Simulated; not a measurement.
# PSe: test of scalar relativity, by script

The task is a test of scalar relativity, for PSe.

Program: the Python package of the program. The levels of theory stand in the script. These are calculated values, not measurements.

**1. Starting point**

Bond lengths: P1–Se2 2.180 Å.

pse.xyz, read by the script:

```xyz
2

P     0.00000    0.00000    0.00000
Se    0.00000    0.00000    2.18000
```

**2. Script**

Contents of x2c_pse.py:

```python
"""PSe with and without the spin-free two-component Hamiltonian."""

import dft as az
import numpy as np

mol = az.Crystal.molecule_from_extxyz("pse.xyz")

calc = mol.calculation().functional("b3lyp").spin("collinear", total=1).forces()
# a set contracted for a scalar-relativistic Hamiltonian goes with the relativistic run
sets = {"none": "cc-pVTZ", "scalar": "cc-pVTZ-DK"}
found = {kind: calc.basis(gaussian=basis).pseudopotentials(relativity=kind).run().report for kind, basis in sets.items()}
for kind, each in found.items():
    dipole = 4.803205 * np.linalg.norm(each["charge_distribution"]["dipole_moment_e_ang"])
    print(f"{kind:7s} E = {each['free_energy_ev']:.4f} eV  dipole {dipole:.3f} D  largest force component {np.abs(each['forces_ev_ang']).max():.4f} eV/A")
print(f"relativity lowers the total energy by {found['none']['free_energy_ev'] - found['scalar']['free_energy_ev']:.3f} eV")
```

**3. The calls as engine input**

The engine receives this input (first run):

```yaml
crystal:
  periodic: [false, false, false]
  atoms:
    - { symbol: P, position_ang: [0.0, 0.0, 0.0] }
    - { symbol: Se, position_ang: [0.0, 0.0, 2.18] }
basis:
  gaussian:
    orbitals: cc-pVTZ
hamiltonian:
  xc: b3lyp
  pseudopotentials:
    relativity: none
magnetization:
  spin_polarized: true
  initial_magnetization: 1.0
output:
  forces: true
```

**4. The run**

Run with:

```console
$ python x2c_pse.py
```

Log:

```text
none    E = -74640.5949 eV  dipole 0.577 D  largest force component 2.5687 eV/A
scalar  E = -75433.1791 eV  dipole 0.539 D  largest force component 2.5874 eV/A
relativity lowers the total energy by 792.584 eV
```

It took 17 s on 1 thread of Arm Neoverse V1, shared host; peak memory 0.22 GiB.

**5. What changed from run to run**

The engine's inputs for the other runs:

Run 2, against run 1:

```diff
@@ -8 +8 @@
-    orbitals: cc-pVTZ
+    orbitals: cc-pVTZ-DK
@@ -12 +12 @@
-    relativity: none
+    relativity: scalar
```

**6. The runs side by side**

From the records of these 2 runs:

```tsv
run	basis	relativity	energy (eV)	<S²>	SCF cycles	CPU time (s)
1	cc-pVTZ	none	-74640.5949	0.76	44	7.8
2	cc-pVTZ-DK	scalar	-75433.1791	0.76	55	8.4
```

**7. Results**

| quantity | value |
| --- | --- |
| relativistic lowering of the total energy | 792.584 eV |
| runs compared | 2 |

In words: The total moves by -792.6 eV, nearly all in the cores, and the dipole from 0.58 to 0.54 D. What to keep in mind:
- The geometry is a force-field or estimated start, not a minimum of this method. The basis set changes with the Hamiltonian (a set recontracted for scalar relativity), and most of the change in the total lies in the cores.
- The run takes the species as open-shell (spin multiplicity 2), which needn't be its ground state.
- b3lyp holds the VWN-RPA fit, as in Gaussian; the form of ORCA and Turbomole is b3lyp5.
- The spin state was assumed, and another may lie lower.
